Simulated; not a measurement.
**Nb2AlC: a trial structure relaxed**

Aim: relax Nb2AlC from this start, LiVS2 type (P-3m1, No. 164), and see where it ends.

Program: an electronic-structure code. Level of theory: DFT PBE, scalar-relativistic, plane waves, PAW. These are calculated values, not measurements.

## Step 1: The system as given

It takes space group P-3m1 (No. 164, trigonal). Conventional cell: a = 3.266 Å, b = 3.266 Å, c = 5.930 Å, α = 90.00°, β = 90.00°, γ = 120.00°. Around Al (site symmetry -3m) lie 6 Nb at 2.45 Å. Nb (site symmetry 3m) has 3 C at 2.34 Å and 3 Al at 2.45 Å as nearest neighbours. Around C (site symmetry -3m) lie 6 Nb at 2.34 Å.

As a file:

```cif
data_structure
_symmetry_space_group_name_H-M 'P 1'
_symmetry_Int_Tables_number 1
_cell_length_a 3.2659
_cell_length_b 3.2659
_cell_length_c 5.9304
_cell_angle_alpha 90.000
_cell_angle_beta 90.000
_cell_angle_gamma 120.000
_cell_volume 54.78
loop_
_atom_site_label
_atom_site_type_symbol
_atom_site_fract_x
_atom_site_fract_y
_atom_site_fract_z
_atom_site_occupancy
Al1 Al 0.00000 0.00000 0.50000 1
Nb1 Nb 0.33333 0.66667 0.23500 1
Nb2 Nb 0.66667 0.33333 0.76500 1
C1 C 0.00000 0.00000 0.00000 1
```

## Step 2: Probe: one point at the start

Contents of input.yaml:

```yaml
crystal:
  lattice:
    - [3.2659177547, 0.0, 0.0]
    - [-1.6329588774, 2.8283677423, 0.0]
    - [0.0, 0.0, 5.9303963131]
  atoms:
    - { symbol: Al, position: [0.0, 0.0, 0.5] }
    - { symbol: Nb, position: [0.3333333333, 0.6666666667, 0.235] }
    - { symbol: Nb, position: [0.6666666667, 0.3333333333, 0.765] }
    - { symbol: C, position: [0.0, 0.0, 0.0] }
basis:
  ecutwfc: 420
kpoints:
  mp_grid: { grid: [6, 6, 4] }
hamiltonian:
  xc: pbe
scf:
  occupations: { method: gaussian, width: 0.1 }
  lower_state_search: "off"
output:
  forces: true
  stress: true
  eigenvalues: true
```

Launch:

```sh
$ dft run input.yaml --threads 1 --pin off --max-ram 2560MiB --backend cpu --events-out ev --progress --plain --runs-dir out
```

What it wrote, shortened:

```text
Warning: RAYON_NUM_THREADS=1 ignored (pool sized by the plan → 1); use --threads N
[...]
Pseudopotentials: kind: paw
Pseudopotential: Al, paw, valence charge 3, recommended cutoff 420 eV (normal), Al.paw
Pseudopotential: Nb, paw, valence charge 13, recommended cutoff 420 eV (normal), Nb.paw
Pseudopotential: C, paw, valence charge 4, recommended cutoff 420 eV (normal), C.paw
Functional definition: PBE
[...]
Crystal: 4 atoms, lattice volume = 54.780 Å³
Basis set: ecut = 420 eV, 1087 PW (Γ), exchange–correlation on 48×48×80 points (8 copies of the dense FFT grid, shifted against one another)
Bands: 21, of which v1, the nominal top of the filled ones, is band 17 counted from 1 (16 counted from 0)
Symmetry: 12 space group operations
Space group: P-3m1 (ITA 164), of the structure as read, at distance tolerance 3.8e-5 Å
k-points: 24 of 144
[...]
SCF iter   1: F=—  HF=-9891.368864 eV  |F-HF|=—  |Δ(HF+E_count)|=         —  Δρ=8.27e-3  dr2=5.46e-2  ethr=1.77e-3  ⟨swp⟩=5.2  Hψ=2401  notcnv=0
[...]
SCF iter   6: F=-9891.357830 eV  HF=-9891.357830 eV  |F-HF|=8.01e-9  |Δ(HF+E_count)|=   8.49e-8  Δρ=6.74e-6  dr2=2.55e-8  ethr=3.03e-10  ⟨swp⟩=5.7  Hψ=2183  notcnv=0
[...]
SCF converged after 6 iterations
Free energy (F): -9891.357830 eV
[...]
E sigma→0 (E₀):  -9891.347347 eV
Entropy (-TS):   -0.020966 eV (-5.241 meV/atom)
Fermi energy:    15.924482 eV
[...]
--- Forces (eV/Å), atoms counted from 1 ---
  atom   1  Al     0.00000000    -0.00000000     0.00000000
  atom   2  Nb    -0.00000000     0.00000000    -5.64931988
  atom   3  Nb     0.00000000    -0.00000000     5.64931988
  atom   4  C      0.00000000    -0.00000000     0.00000000
[...]
--- Stress (GPa, compression-positive) ---
       13.839789       0.000000       0.000000
        0.000000      13.839789      -0.000000
        0.000000      -0.000000       7.929167
  P = ⅓ Tr σ = 11.8696 GPa (118.696 kbar)
--- Band table (eV; the first three rows and the last of 24) ---
  k-point 0: bands = ["-39.1806", "-39.1486", "-15.5695", "-15.2135", "-15.0941", "-15.0941", "-15.0630", "-15.0630", "4.1176", "8.8954", "9.5438", "13.0048", "13.0048", "14.0371", "15.2112", "15.2112", "15.9873", "15.9873", "16.0123", "16.0123", "17.5758"]
[...]
```

Run time: 1.6 s. Hardware: 1 thread of Arm Neoverse V2, shared host; peak memory 0.31 GiB.

From the probe: pressure 11.9 GPa, largest force 5.65 eV/Å, gap on this mesh none (metal). With stress or forces this large, a rough relaxation on a coarse mesh goes ahead of the careful one.

## Step 3: A loose first relaxation

Changes to input.yaml since step 2:

```diff
@@ -23 +23,6 @@
   eigenvalues: true
+relax:
+  adjacent_minimum: "off"
+  f_tol: 0.04
+  max_steps: 70
+  cell: { stress_tol: 0.4 }
```

Launch:

```sh
$ dft run input.yaml --threads 1 --pin off --max-ram 2560MiB --backend cpu --events-out ev --progress --plain --runs-dir out
```

What it wrote:

```text
Warning: RAYON_NUM_THREADS=1 ignored (pool sized by the plan → 1); use --threads N
Engine: dft, aarch64-unknown-linux-gnu
[... 5 set-up lines as earlier in the session ...]
  parameter kappa = 0.804
  parameter beta = 0.06672455060314922
  exchange = pbe_x(kappa = kappa, mu = beta*pi^2/3)
  correlation = pbe_c(beta = beta)
Crystal: 4 atoms, lattice volume = 54.780 Å³
Basis set: ecut = 420 eV, 1087 PW (Γ), exchange–correlation on 48×48×80 points (8 copies of the dense FFT grid, shifted against one another)
Bands: 21, of which v1, the nominal top of the filled ones, is band 17 counted from 1 (16 counted from 0)
[... 2 set-up lines as earlier in the session ...]
k-points: 24 of 144
Non-local potential: Al, projectors of the file, l = 0: 2, l = 1: 2, l = 2: 1
Non-local potential: Nb, projectors of the file, l = 0: 3, l = 1: 2, l = 2: 2, l = 3: 1
Non-local potential: C, projectors of the file, l = 0: 2, l = 1: 2, l = 2: 1
PAW form: soft (Blöchl's): semilocal exchange-correlation on the pseudo side does not see the compensation charge
PAW one-centre angular grid: Al, 110 points (default); XC on 64 Gauss nodes
PAW one-centre angular grid: Nb, 590 points (default); XC on 64 Gauss nodes
PAW one-centre angular grid: C, 110 points (default); XC on 64 Gauss nodes
Initial density: superposition of atomic densities (neutral atoms: chi_scale 0, normalization atom), corrected by the library's trained network
Initial wavefunctions: pseudopotential atomic-orbital guess
Functional: x = pbe(κ = 0.804, μ = 0.2195149727645171), c = pbe(β = 0.06672455060314922)
SCF iter   1: F=—  HF=-9891.368864 eV  |F-HF|=—  |Δ(HF+E_count)|=         —  Δρ=8.27e-3  dr2=5.46e-2  ethr=1.77e-3  ⟨swp⟩=5.2  Hψ=2401  notcnv=0
preconditioner: auto → Kerker (q_TF=auto, 2.507 Å⁻¹)  [metal: Δε(μ)=0.055 eV  Ē_g=5.761 eV  σ=0.100 eV  W_gap=0.29  n_scr=22 (ndim 8)  ℏωp=20.7 eV  f_vac=0.000  D(μ)=4.07/eV (n_scr^D=36)]
SCF iter   2: F=—  HF=-9891.360124 eV  |F-HF|=—  |Δ(HF+E_count)|=   8.74e-3  Δρ=3.99e-3  dr2=1.14e-2  ethr=1.65e-4  ⟨swp⟩=1.0  Hψ=696  notcnv=0
SCF iter   3: F=—  HF=-9891.358005 eV  |F-HF|=—  |Δ(HF+E_count)|=   2.12e-3  Δρ=9.44e-4  dr2=6.03e-4  ethr=3.45e-5  ⟨swp⟩=2.0  Hψ=647  notcnv=0
SCF iter   4: F=—  HF=-9891.357890 eV  |F-HF|=—  |Δ(HF+E_count)|=   1.14e-4  Δρ=1.52e-4  dr2=1.85e-5  ethr=1.83e-6  ⟨swp⟩=2.1  Hψ=681  notcnv=0
SCF iter   5: F=—  HF=-9891.357830 eV  |F-HF|=—  |Δ(HF+E_count)|=   6.03e-5  Δρ=2.77e-5  dr2=4.07e-7  ethr=5.61e-8  ⟨swp⟩=2.0  Hψ=685  notcnv=0
SCF iter   6: F=-9891.357830 eV  HF=-9891.357830 eV  |F-HF|=8.01e-9  |Δ(HF+E_count)|=   8.50e-8  Δρ=6.74e-6  dr2=2.55e-8  ethr=3.03e-10  ⟨swp⟩=5.7  Hψ=2183  notcnv=0
SCF 1 converged in 6 iterations: F = -9891.357830 eV  dr2 = 2.55e-8
relax step   1: F+E_penalty+E_count = -9891.35783006 eV  Δ(F+E_penalty+E_count) = +0.000e0 eV  max|allowed force component| = 5.649e0 eV/Å  Δτ_max = 0.0000 Å  P = +11.870 GPa  Ω = 54.780 Å³  (6 SCF iters, dr2 threshold 1.00e-7 eV, accepted)
Crystal: 4 atoms, lattice volume = 55.880 Å³
Basis set: ecut = 420 eV, 1111 PW (Γ), exchange–correlation on 48×48×80 points (8 copies of the dense FFT grid, shifted against one another)
Initial density: handed on by an earlier stage of this run
Initial wavefunctions: those handed on with the density
SCF iter   1: F=—  HF=-9893.440870 eV  |F-HF|=—  |Δ(HF+E_count)|=         —  Δρ=3.22e-2  dr2=1.86e0  ethr=3.10e-3  ⟨swp⟩=7.2  Hψ=2435  notcnv=0
preconditioner: auto → Kerker (q_TF=auto, 2.499 Å⁻¹)  [metal: Δε(μ)=0.072 eV  Ē_g=6.107 eV  σ=0.100 eV  W_gap=0.38  n_scr=22 (ndim 8)  ℏωp=20.5 eV  f_vac=0.000  D(μ)=2.16/eV (n_scr^D=22)]
SCF iter   2: F=—  HF=-9893.218713 eV  |F-HF|=—  |Δ(HF+E_count)|=   2.22e-1  Δρ=1.68e-2  dr2=6.60e-1  ethr=3.10e-3  ⟨swp⟩=1.5  Hψ=717  notcnv=0
SCF iter   3: F=—  HF=-9893.107134 eV  |F-HF|=—  |Δ(HF+E_count)|=   1.12e-1  Δρ=3.40e-3  dr2=2.25e-2  ethr=2.00e-3  ⟨swp⟩=2.0  Hψ=762  notcnv=0
SCF iter   4: F=—  HF=-9893.101020 eV  |F-HF|=—  |Δ(HF+E_count)|=   6.11e-3  Δρ=7.64e-4  dr2=7.46e-4  ethr=6.81e-5  ⟨swp⟩=1.8  Hψ=759  notcnv=0  defer=2
SCF iter   5: F=—  HF=-9893.100875 eV  |F-HF|=—  |Δ(HF+E_count)|=   1.45e-4  Δρ=2.39e-4  dr2=2.57e-5  ethr=2.26e-6  ⟨swp⟩=2.0  Hψ=681  notcnv=0  defer=2
SCF iter   6: F=—  HF=-9893.100867 eV  |F-HF|=—  |Δ(HF+E_count)|=   8.03e-6  Δρ=3.53e-5  dr2=6.16e-7  ethr=7.80e-8  ⟨swp⟩=2.2  Hψ=646  notcnv=0  defer=2
SCF iter   7: F=-9893.100867 eV  HF=-9893.100867 eV  |F-HF|=2.21e-8  |Δ(HF+E_count)|=   2.42e-8  Δρ=7.99e-6  dr2=4.30e-8  ethr=1.21e-9  ⟨swp⟩=5.4  Hψ=2097  notcnv=0
SCF 2 converged in 7 iterations: F = -9893.100867 eV  dr2 = 4.30e-8
relax step   2: F+E_penalty+E_count = -9893.10086686 eV  Δ(F+E_penalty+E_count) = -1.743e0 eV  max|allowed force component| = 2.757e0 eV/Å  Δτ_max = 0.1950 Å  P = +6.218 GPa  Ω = 55.880 Å³  energy of the carried Pulay correction = -8.098e-4 eV  (7 SCF iters, dr2 threshold 4.00e-7 eV, accepted)
Crystal: 4 atoms, lattice volume = 56.419 Å³
Basis set: ecut = 420 eV, 1113 PW (Γ), exchange–correlation on 48×48×80 points (8 copies of the dense FFT grid, shifted against one another)
SCF iter   1: F=—  HF=-9894.056293 eV  |F-HF|=—  |Δ(HF+E_count)|=         —  Δρ=3.09e-2  dr2=1.68e0  ethr=3.10e-3  ⟨swp⟩=7.2  Hψ=2758  notcnv=0
preconditioner: auto → Kerker (q_TF=auto, 2.495 Å⁻¹)  [metal: Δε(μ)=0.024 eV  Ē_g=6.380 eV  σ=0.100 eV  W_gap=0.13  n_scr=22 (ndim 8)  ℏωp=20.4 eV  f_vac=0.000  D(μ)=2.46/eV (n_scr^D=22)]
SCF iter   2: F=—  HF=-9893.863043 eV  |F-HF|=—  |Δ(HF+E_count)|=   1.93e-1  Δρ=1.60e-2  dr2=6.10e-1  ethr=3.10e-3  ⟨swp⟩=1.2  Hψ=706  notcnv=0  defer=1
SCF iter   3: F=—  HF=-9893.761172 eV  |F-HF|=—  |Δ(HF+E_count)|=   1.02e-1  Δρ=3.39e-3  dr2=3.14e-2  ethr=1.85e-3  ⟨swp⟩=2.0  Hψ=725  notcnv=0  defer=1
SCF iter   4: F=—  HF=-9893.753275 eV  |F-HF|=—  |Δ(HF+E_count)|=   7.90e-3  Δρ=7.60e-4  dr2=5.49e-4  ethr=9.52e-5  ⟨swp⟩=1.5  Hψ=706  notcnv=0  defer=3
SCF iter   5: F=—  HF=-9893.753169 eV  |F-HF|=—  |Δ(HF+E_count)|=   1.06e-4  Δρ=2.41e-4  dr2=4.09e-5  ethr=1.66e-6  ⟨swp⟩=2.0  Hψ=706  notcnv=0  defer=3
SCF iter   6: F=—  HF=-9893.753162 eV  |F-HF|=—  |Δ(HF+E_count)|=   7.15e-6  Δρ=4.38e-5  dr2=1.10e-6  ethr=1.24e-7  ⟨swp⟩=2.0  Hψ=687  notcnv=0  defer=3
SCF iter   7: F=-9893.753162 eV  HF=-9893.753162 eV  |F-HF|=1.36e-8  |Δ(HF+E_count)|=   1.56e-7  Δρ=7.67e-6  dr2=4.09e-8  ethr=1.21e-9  ⟨swp⟩=5.7  Hψ=2090  notcnv=0
SCF 3 converged in 7 iterations: F = -9893.753162 eV  dr2 = 4.09e-8
relax step   3: F+E_penalty+E_count = -9893.75316151 eV  Δ(F+E_penalty+E_count) = -6.523e-1 eV  max|allowed force component| = 1.247e0 eV/Å  Δτ_max = 0.1833 Å  P = +13.853 GPa  Ω = 56.419 Å³  energy of the carried Pulay correction = -1.201e-3 eV  (7 SCF iters, dr2 threshold 4.00e-7 eV, accepted)
[... from here on, the SCF cycles and remarks between the steps are left out ...]
relax step   4: F+E_penalty+E_count = -9894.14021001 eV  Δ(F+E_penalty+E_count) = -3.870e-1 eV  max|allowed force component| = 2.812e-1 eV/Å  Δτ_max = 0.0132 Å  P = -0.130 GPa  Ω = 59.824 Å³  energy of the carried Pulay correction = -3.586e-3 eV  (6 SCF iters, dr2 threshold 4.00e-7 eV, accepted)
relax step   5: F+E_penalty+E_count = -9894.43014790 eV  Δ(F+E_penalty+E_count) = -2.899e-1 eV  max|allowed force component| = 1.215e-1 eV/Å  Δτ_max = 0.0078 Å  P = -1.845 GPa  Ω = 60.340 Å³  energy of the carried Pulay correction = -3.936e-3 eV  (6 SCF iters, dr2 threshold 4.00e-7 eV, accepted)
relax step   6: F+E_penalty+E_count = -9894.60226145 eV  Δ(F+E_penalty+E_count) = -1.721e-1 eV  max|allowed force component| = 4.397e-1 eV/Å  Δτ_max = 0.0026 Å  P = -0.273 GPa  Ω = 59.719 Å³  energy of the carried Pulay correction = -3.515e-3 eV  (6 SCF iters, dr2 threshold 4.00e-7 eV, accepted)
relax step   7: F+E_penalty+E_count = -9894.61870159 eV  Δ(F+E_penalty+E_count) = -1.644e-2 eV  max|allowed force component| = 4.310e-1 eV/Å  Δτ_max = 0.0355 Å  P = -0.146 GPa  Ω = 58.710 Å³  energy of the carried Pulay correction = -2.822e-3 eV  (6 SCF iters, dr2 threshold 4.00e-7 eV, accepted)
relax step   8: F+E_penalty+E_count = -9894.63678807 eV  Δ(F+E_penalty+E_count) = -1.809e-2 eV  max|allowed force component| = 9.087e-2 eV/Å  Δτ_max = 0.0173 Å  P = -0.163 GPa  Ω = 59.179 Å³  energy of the carried Pulay correction = -3.145e-3 eV  (6 SCF iters, dr2 threshold 4.00e-7 eV, accepted)
relax step   9: F+E_penalty+E_count = -9894.63824440 eV  Δ(F+E_penalty+E_count) = -1.456e-3 eV  max|allowed force component| = 2.081e-2 eV/Å  Δτ_max = 0.0039 Å  P = -0.001 GPa  Ω = 59.020 Å³  energy of the carried Pulay correction = -3.036e-3 eV  (6 SCF iters, dr2 threshold 4.00e-7 eV, accepted)
relax step  10: F+E_penalty+E_count = -9894.67845561 eV  Δ(F+E_penalty+E_count) = -4.021e-2 eV  max|allowed force component| = 2.929e-2 eV/Å  Δτ_max = 0.0000 Å  P = +0.711 GPa  Ω = 59.020 Å³  stress off target by 1.72e0 GPa  SCF on the basis re-selected at this cell (its energy is not comparable with the rows above)  (6 SCF iters)
relax step  11: F+E_penalty+E_count = -9894.68018413 eV  Δ(F+E_penalty+E_count) = -1.729e-3 eV  max|allowed force component| = 1.783e-2 eV/Å  Δτ_max = 0.0036 Å  P = -0.131 GPa  Ω = 59.346 Å³  energy of the carried Pulay correction = -2.464e-4 eV  (6 SCF iters, dr2 threshold 4.00e-7 eV, accepted)
Basis set: ecut = 420 eV, 1153 PW (Γ), exchange–correlation on 48×48×100 points (8 copies of the dense FFT grid, shifted against one another)
iter 1 solved again at ethr=5.13e-8 eV; its pass at ethr=3.10e-3 eV (dr2=1.69e-5 eV) is discarded
SCF iter   1: F=—  HF=-9894.680465 eV  |F-HF|=—  |Δ(HF+E_count)|=         —  Δρ=2.78e-5  dr2=4.92e-8  ethr=5.13e-8  ⟨swp⟩=3.3  Hψ=3584  notcnv=0
preconditioner: auto → Kerker (q_TF=auto, 2.474 Å⁻¹)  [metal: Δε(μ)=0.091 eV  Ē_g=6.071 eV  σ=0.100 eV  W_gap=0.45  n_scr=10 (ndim 8)  ℏωp=19.9 eV  f_vac=0.000  D(μ)=2.03/eV (n_scr^D=10)]
SCF iter   2: F=—  HF=-9894.680460 eV  |F-HF|=—  |Δ(HF+E_count)|=   5.29e-6  Δρ=1.44e-5  dr2=1.13e-8  ethr=1.49e-10  ⟨swp⟩=2.1  Hψ=787  notcnv=0
iter 3 did not close the SCF: its close was put off for the readings that it lacked (scf_convergence_deferred on its scf_iter line)
SCF iter   3: F=-9894.680460 eV  HF=-9894.680460 eV  |F-HF|=2.63e-9  |Δ(HF+E_count)|=   1.40e-7  Δρ=2.26e-6  dr2=3.52e-10  ethr=3.44e-11  ⟨swp⟩=2.3  Hψ=777  notcnv=0
iter 4 did not close the SCF: its close was put off for the readings that it lacked (scf_convergence_deferred on its scf_iter line)
SCF iter   4: F=-9894.680460 eV  HF=-9894.680460 eV  |F-HF|=1.82e-12  |Δ(HF+E_count)|=   2.68e-9  Δρ=2.25e-7  dr2=1.41e-11  ethr=1.07e-12  ⟨swp⟩=2.3  Hψ=776  notcnv=0
iter 5 did not close the SCF: its close was put off for the readings that it lacked (scf_convergence_deferred on its scf_iter line)
SCF iter   5: F=-9894.680460 eV  HF=-9894.680460 eV  |F-HF|=3.64e-12  |Δ(HF+E_count)|=  5.46e-12  Δρ=4.50e-8  dr2=1.70e-12  ethr=1.00e-12  ⟨swp⟩=1.0  Hψ=504  notcnv=0
iter 6 did not close the SCF: its close was put off for the readings that it lacked (scf_convergence_deferred on its scf_iter line)
SCF iter   6: F=-9894.680460 eV  HF=-9894.680460 eV  |F-HF|=1.82e-12  |Δ(HF+E_count)|=  1.82e-12  Δρ=8.96e-9  dr2=8.27e-14  ethr=1.00e-12  ⟨swp⟩=1.0  Hψ=504  notcnv=0
SCF iter   7: F=-9894.680460 eV  HF=-9894.680460 eV  |F-HF|=3.64e-12  |Δ(HF+E_count)|=  1.82e-12  Δρ=5.38e-9  dr2=3.11e-14  ethr=1.00e-12  ⟨swp⟩=1.0  Hψ=1104  notcnv=0
SCF 12 converged in 7 iterations: F = -9894.680460 eV  dr2 = 3.11e-14
relax step  12: F+E_penalty+E_count = -9894.68045987 eV  Δ(F+E_penalty+E_count) = -2.757e-4 eV  max|allowed force component| = 1.793e-2 eV/Å  Δτ_max = 0.0000 Å  P = -0.132 GPa  Ω = 59.346 Å³  stress off target by 1.71e-1 GPa  SCF on the basis re-selected at this cell (its energy is not comparable with the rows above)  (7 SCF iters)
basis re-selected at this cell: Δ(F+E_penalty+E_count) = -2.757e-4 eV, ΔP = -0.001 GPa vs the last step (what re-selecting the basis moved, of the pressure what is left beyond the Pulay correction that the steps carried, after the strain that the cell walked since its last selection, with what the two solves' SCF thresholds leave and, on support functions, any second-order correction that the steps lacked; it is no measure of the basis error at this ecutwfc). The dense FFT grid was sized anew with the basis: this SCF ran on 24×24×50 points, the steps before it on 24×24×48, so part of this shift can come from that change (see relax.cell in the input reference). This SCF's stress stands 1.71e-1 GPa from its target on what of the cell is left free (relax.cell.stress_tol is 4.00e-1 GPa) and its largest allowed force component is 1.79e-2 eV/Å (relax.f_tol is 4.00e-2 eV/Å): within both
SCF converged after 7 iterations
Free energy (F): -9894.680460 eV
Harris-Foulkes:  -9894.680460 eV  (|F-HF|=3.64e-12)
Internal energy: -9894.670307 eV  (E = F + TS)
E sigma→0 (E₀):  -9894.675383 eV
Entropy (-TS):   -0.010153 eV (-2.538 meV/atom)
Fermi energy:    14.499109 eV
--- Per-component energies (eV) ---
  E_band       = -187.988549
  E_kinetic    = 901.229956
  E_local      = -2636.708187  (includes V_loc(G=0)·N_el)
  E_nonlocal   = 274.122811
  E_hartree    = 1006.551217
  E_xc         = -439.987650
  E_vxc        = -515.977664  (∫ρ·V_xc dr)
  E_paw        = -6712.214072  (= ΣΔE_a)
  E_vpaw       = -223.757910  (= ΣTr[D̂ρ^β])
  E_aug_tail   = 0.000016  (compensation charges beyond the density's cutoff)
  E_ewald      = -2287.664399
  E_smearing   = -0.010153  (= −TS)
  E_closure    = -0.000000  (closes the sum)
  Σ components = -9894.680460   (vs F -9894.680460, Δ=0.00e0)
--- Forces (eV/Å), atoms counted from 1 ---
  atom   1  Al    -0.00000000     0.00000000     0.00000000
  atom   2  Nb     0.00000000    -0.00000000    -0.01793369
  atom   3  Nb     0.00000000     0.00000000     0.01793369
  atom   4  C      0.00000000     0.00000000     0.00000000
  max |Σ_I F_I| component: 4.63e-18 eV/Å
--- Stress (GPa, compression-positive) ---
       -0.171391      -0.000000       0.000000
       -0.000000      -0.171391      -0.000000
        0.000000      -0.000000      -0.052454
  P = ⅓ Tr σ = -0.1317 GPa (-1.317 kbar)
--- Band table (eV; the first three rows and the last of 24) ---
  k-point 0: bands = ["-40.6139", "-40.5395", "-17.0565", "-16.4984", "-16.3350", "-16.3350", "-16.2843", "-16.2843", "2.5737", "6.7562", "8.0157", "10.8361", "10.8361", "12.2902", "12.8921", "14.1929", "14.1929", "15.7464", "15.7464", "16.4180", "16.4180"]
  k-point 1: bands = ["-40.6138", "-40.5396", "-17.0547", "-16.5004", "-16.3350", "-16.3350", "-16.2843", "-16.2843", "2.6104", "6.4701", "8.3667", "10.8343", "10.8343", "11.9249", "13.1464", "14.1841", "14.1841", "15.7757", "15.7757", "16.4343", "16.4343"]
  k-point 2: bands = ["-40.6138", "-40.5396", "-17.0529", "-16.5026", "-16.3349", "-16.3349", "-16.2844", "-16.2844", "2.6487", "6.2537", "8.6619", "10.8324", "10.8324", "11.6462", "13.2979", "14.1754", "14.1754", "15.8060", "15.8060", "16.4499", "16.4499"]
  k-point 23: bands = ["-40.4727", "-40.4727", "-16.9559", "-16.8895", "-16.8895", "-16.7593", "-16.5345", "-16.5345", "3.6705", "9.3347", "9.3347", "10.4533", "11.6476", "12.4157", "12.5157", "12.5157", "14.1615", "14.1615", "16.9953", "16.9953", "17.9956"]
--- Relaxed structure (10 steps of the walk, 10 accepted, 2 SCFs on fresh bases) ---
  F+E_penalty+E_count = -9894.68045987 eV   max|allowed force component| = 1.793e-2 eV/Å   (the final SCF, on the basis selected at the relaxed cell)
  cell:  # Å, volume = 59.3463 Å³
    - [3.0846475268796643, 2.7265281615785934e-11, 1.1261935351909043e-32]
    - [-1.5423237634634446, 2.6713831199849984, -6.204680741366396e-33]
    - [2.0449914818753016e-32, -1.202936165809001e-33, 7.201975348994153]
  atoms:
    - { symbol: Al, position: [-5.930620208247868e-36, 2.680953439123098e-34, 0.5] }
    - { symbol: Nb, position: [0.33333333333333326, 0.6666666666666666, 0.17480236663124202] }
    - { symbol: Nb, position: [0.6666666666666667, 0.3333333333333333, 0.8251976333687583] }
    - { symbol: C, position: [2.3352992165122273e-34, -7.795711654139804e-35, 3.656424006910118e-20] }
```

Run time: 23 s. Hardware: 1 thread of Arm Neoverse V2, shared host; peak memory 0.34 GiB.

Step by step:

| step | E - E(step 1) (eV/cell) | largest force component (eV/Å) | pressure (GPa) | volume (Å³) |
| --- | --- | --- | --- | --- |
| 1 | 0.0000 | 5.6493 | 11.87 | 54.78 |
| 2 | -1.7430 | 2.7574 | 6.22 | 55.88 |
| 3 | -2.3953 | 1.2472 | 13.85 | 56.42 |
| 4 | -2.7824 | 0.2812 | -0.13 | 59.82 |
| 5 | -3.0723 | 0.1215 | -1.84 | 60.34 |
| 6 | -3.2444 | 0.4397 | -0.27 | 59.72 |
| 7 | -3.2609 | 0.4310 | -0.15 | 58.71 |
| 8 | -3.2790 | 0.0909 | -0.16 | 59.18 |
| 9 | -3.2804 | 0.0208 | 0.00 | 59.02 |
| 10 | -3.3206 | 0.0293 | 0.71 | 59.02 |
| 11 | -3.3224 | 0.0178 | -0.13 | 59.35 |
| 12 | -3.3226 | 0.0179 | -0.13 | 59.35 |

Step 1 is the start. Steps 10, 12 each repeat the geometry before them on a plane-wave basis chosen anew, so the energy can jump there without any move.

|  | before | after | change |
| --- | --- | --- | --- |
| a (Å) | 3.266 | 3.085 | -5.6 % |
| b (Å) | 3.266 | 3.085 | -5.6 % |
| c (Å) | 5.930 | 7.202 | +21.4 % |
| volume (Å³/atom) | 13.70 | 14.84 | +8.3 % |
| shortest distance (Å) | 2.345 | 2.181 | -7.0 % |
| space group (0.01 Å) | P-3m1 | P-3m1 | same |

The run keeps the 12 symmetry operations of the start, so it could not have lowered the symmetry.

[end of part 1 of 2]
